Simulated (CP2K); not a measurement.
# C4H7NSi (SMILES C#CC([SiH3])C=N): a first try and a second

Wanted: energy and forces of C4H7NSi, PM3.

Program for the calculation: CP2K 2026.2.

### 1 The structure to begin with

C4H7NSi: 13 atoms, total charge 0, spin state singlet. As SMILES, `C#CC([SiH3])C=N`. Geometry: a rough force-field guess. This is one conformer, not always the lowest.

Bond lengths: C1–C2 1.251 Å, C2–C3 1.495 Å, C3–Si4 1.792 Å, C3–C5 1.518 Å, C5–N6 1.312 Å, C1–H7 1.037 Å, C3–H8 1.074 Å, Si4–H9 1.567 Å, Si4–H10 1.449 Å, Si4–H11 1.516 Å, C5–H12 1.104 Å, N6–H13 1.025 Å. Some angles: C1–C2–C3 177.9°, C2–C3–Si4 112.7°, C2–C3–C5 106.9°, Si4–C3–C5 111.9°, C3–C5–N6 124.5°, C2–C1–H7 175.8°, C2–C3–H8 105.8°, Si4–C3–H8 112.7°, C5–C3–H8 106.3°, C3–Si4–H9 109.3°.

### 2 Try one

Contents of qs.inp:

```
&GLOBAL
   PROJECT qs
   RUN_TYPE ENERGY_FORCE
   PRINT_LEVEL MEDIUM
&END
&FORCE_EVAL
   METHOD QS
   &DFT
      CHARGE 6
      MULTIPLICITY 1
      &QS
         METHOD PM3
         EPS_DEFAULT 1.0E-10
         &SE
            &COULOMB
               CUTOFF [angstrom] 50
               RC_RANGE [angstrom] 0
            &END
            &EXCHANGE
               CUTOFF [angstrom] 50
               RC_RANGE [angstrom] 0
            &END
         &END
      &END
      ! no periodic images
      &POISSON
         PERIODIC NONE
         POISSON_SOLVER ANALYTIC
      &END
      &SCF
         SCF_GUESS ATOMIC
         EPS_SCF 1.0E-07
         MAX_SCF 36
         &OT ON
            MINIMIZER DIIS
            PRECONDITIONER FULL_ALL
         &END
         &OUTER_SCF
            EPS_SCF 1.0E-07
            MAX_SCF 2
         &END
      &END
      &PRINT
         &MOMENTS
            PERIODIC F
            REFERENCE COM
            MAX_MOMENT 1
         &END
         &MO_CUBES
            NLUMO 5
            NHOMO -1
            WRITE_CUBE F
         &END
         &HIRSHFELD OFF
         &END
      &END
   &END
   &SUBSYS
      &CELL
         ABC [angstrom] 17.4 15.6 16.5
         PERIODIC NONE
      &END
      &COORD
         C     10.627900     6.388900     6.582950
         C      9.687700     6.908400     7.223750
         C      8.573500     7.493800     8.030250
         Si     7.154000     7.936900     7.030550
         C      9.143500     8.691300     8.768450
         N      9.285100     8.763700    10.070550
         H     11.397000     6.012200     5.998650
         H      8.339900     6.761500     8.779750
         H      6.003000     8.445200     7.964050
         H      7.393000     8.984600     6.059050
         H      6.548800     6.730500     6.341150
         H      9.458800     9.587800     8.206650
         H      8.953200     7.894700    10.501350
      &END
   &END
   &PRINT
      &FORCES ON
      &END
   &END
&END
```

Run with:

```sh
$ OMP_NUM_THREADS=1 cp2k.psmp -i qs.inp > qs.out 2>&1
```

The program printed:

```text
CP2K| version string:                                       CP2K version 2026.2
[...]
 GLOBAL| Method name                                                        CP2K
[...]
 GLOBAL| Run type                                                   ENERGY_FORCE
[...]
                             - Atoms:                                         13
[...]
                             - Spherical basis functions:                     31
[...]
 Number of electrons:                                                         26
[...]
     1 OT DIIS     0.15E+00    0.0     0.38586268       -17.7366165510 -1.77E+01
[...]
    25 OT DIIS     0.15E+00    0.0     0.00000010       -25.1244522443 -3.79E-12
  *** SCF run converged in    25 steps ***
  Core-core repulsion energy [eV]:                           2304.80839854667283
  Core Hamiltonian energy [eV]:                             -1035.43752638578940
  Two-electron integral energy [eV]:                        -3906.08397273390528
  Electronic energy [eV]:                                   -2988.47951275274227
  Total energy [eV]:                                         -683.67111420606943
  Atomic reference energy [eV]:                               816.89274218278331
  Heat of formation [kcal/mol]:                              3072.16396760744328
[...]
 SE_DIPOLE| Moment [Debye]          3.57177672      -2.08033293       1.05378965
 SE_DIPOLE| Derivative [a.u.]       0.00000000       0.00000000       0.00000000
 *** WARNING in qs_scf_post_se.F:140 :: Printing of MO cube files not ***
 *** implemented for Semi-Empirical method.                           ***
 ENERGY| Total FORCE_EVAL ( QS ) energy [hartree]            -25.124452244329014
 FORCES| Atomic forces [hartree/bohr]
 FORCES|   Atom     x               y               z               |f|
 FORCES|      1  8.64292806E-02 -5.46378537E-02 -5.87154281E-02   1.17910208E-01
 FORCES|      2 -1.81057006E-01  9.09291292E-02  1.08579233E-01   2.29867779E-01
 FORCES|      3  1.21795954E-01 -1.15816475E-02 -3.91101221E-02   1.28444504E-01
 FORCES|      4 -4.48082414E-02 -5.04606380E-02  2.03824265E-02   7.04946650E-02
 FORCES|      5  2.58673220E-02  5.89382848E-02  1.12949512E-01   1.30001661E-01
 FORCES|      6 -3.45940196E-02 -8.25115725E-02 -8.74338959E-02   1.25098329E-01
 FORCES|      7  4.92821438E-02 -2.68701259E-02 -3.32107462E-02   6.52202962E-02
 FORCES|      8 -2.43367370E-02 -4.74202887E-02  2.40208356E-02   5.84633312E-02
 FORCES|      9 -1.73822178E-03  4.53734378E-02  4.32939905E-03   4.56126514E-02
 FORCES|     10 -3.89124016E-02  1.97290668E-02 -3.55967672E-02   5.63075564E-02
 FORCES|     11  8.06443474E-03 -1.00494918E-02 -5.33046949E-02   5.48399297E-02
 FORCES|     12  1.07368780E-02  2.22365208E-02 -1.70844993E-02   3.00270466E-02
 FORCES|     13  2.32706145E-02  4.63251787E-02  5.41947475E-02   7.49974288E-02
[...]
```

Wall time 1.2 s (1 thread of Arm Neoverse N1, shared host); peak memory 0.14 GiB.

### 3 What went wrong

The run finished; that doesn't make the result usable.

Cause: the charge typed isn't that of the species meant. To mend it: charge 0 in place of 6.

### 4 Try two

Contents of qs.inp:

```
&GLOBAL
 PROJECT_NAME qs
 RUN_TYPE ENERGY_FORCE
 PRINT_LEVEL MEDIUM
&END
&FORCE_EVAL
 METHOD QS
 &DFT
  # Quickstep
  &QS
   METHOD PM3
   EPS_DEFAULT 1.0E-10
   &SE
    &COULOMB
     CUTOFF [angstrom] 50
     RC_RANGE [angstrom] 0
    &END
    &EXCHANGE
     CUTOFF [angstrom] 50
     RC_RANGE [angstrom] 0
    &END
   &END
  &END
  &POISSON
   PERIODIC NONE
   POISSON_SOLVER ANALYTIC
  &END
  &SCF
   SCF_GUESS ATOMIC
   EPS_SCF 1.0E-07
   MAX_SCF 50
   &OT
    MINIMIZER DIIS
    PRECONDITIONER FULL_ALL
   &END
   &OUTER_SCF
    EPS_SCF 1.0E-07
    MAX_SCF 5
   &END
  &END
  &PRINT
   &MOMENTS
    PERIODIC F
    REFERENCE COM
    MAX_MOMENT 1
   &END
   &MO_CUBES
    NLUMO 5
    NHOMO -1
    WRITE_CUBE F
   &END
   &HIRSHFELD OFF
   &END
  &END
 &END
 &SUBSYS
  # vacuum box
  &CELL
   ABC 17.4 15.6 16.5
   PERIODIC NONE
  &END
  &COORD
   C     10.627900     6.388900     6.582950
   C      9.687700     6.908400     7.223750
   C      8.573500     7.493800     8.030250
   Si     7.154000     7.936900     7.030550
   C      9.143500     8.691300     8.768450
   N      9.285100     8.763700    10.070550
   H     11.397000     6.012200     5.998650
   H      8.339900     6.761500     8.779750
   H      6.003000     8.445200     7.964050
   H      7.393000     8.984600     6.059050
   H      6.548800     6.730500     6.341150
   H      9.458800     9.587800     8.206650
   H      8.953200     7.894700    10.501350
  &END
 &END
 # extra output
 &PRINT
  &FORCES ON
  &END
 &END
&END
```

Run with:

```sh
$ OMP_NUM_THREADS=1 cp2k.psmp -i qs.inp > qs.out 2>&1
```

The program printed, cut to the lines that bear on the results:

```text
CP2K| version string:                                       CP2K version 2026.2
[...]
 GLOBAL| Method name                                                        CP2K
[...]
 GLOBAL| Run type                                                   ENERGY_FORCE
[...]
                             - Atoms:                                         13
[...]
                             - Spherical basis functions:                     31
[...]
 Number of electrons:                                                         32
[...]
     1 OT DIIS     0.15E+00    0.0     0.33554682       -22.1417853154 -2.21E+01
[...]
    11 OT DIIS     0.15E+00    0.0     0.00000008       -29.8879515439 -1.02E-11
  *** SCF run converged in    11 steps ***
  Core-core repulsion energy [eV]:                           2304.80839854667283
  Core Hamiltonian energy [eV]:                             -1219.87154048563775
  Two-electron integral energy [eV]:                        -3796.45876041817837
  Electronic energy [eV]:                                   -3118.10092069472739
  Total energy [eV]:                                         -813.29252214805433
  Atomic reference energy [eV]:                               816.89274218278331
  Heat of formation [kcal/mol]:                                83.02305289412989
[...]
 SE_DIPOLE| Moment [Debye]          0.75927445       1.23374505       1.35801423
 SE_DIPOLE| Derivative [a.u.]       0.00000000       0.00000000       0.00000000
 *** WARNING in qs_scf_post_se.F:140 :: Printing of MO cube files not ***
 *** implemented for Semi-Empirical method.                           ***
 ENERGY| Total FORCE_EVAL ( QS ) energy [hartree]            -29.887951543931578
[...]
```

It took 1.2 s on 1 thread of Arm Neoverse N1, shared host; peak memory 0.14 GiB.

### 5 Results

Level: PM3.

| quantity | value |
| --- | --- |
| total energy | -29.88795 Eh |
| dipole moment | 1.99 D |
| heat of formation at this unrelaxed shape | 83.0 kcal/mol |
| largest force on an atom | 7.106 eV/Å |

In words: Mulliken charges run from -0.18 on C1 to +0.50 on Si4. The largest force is 7.11 eV/Å: the shape isn't a stationary point for this species at this level.
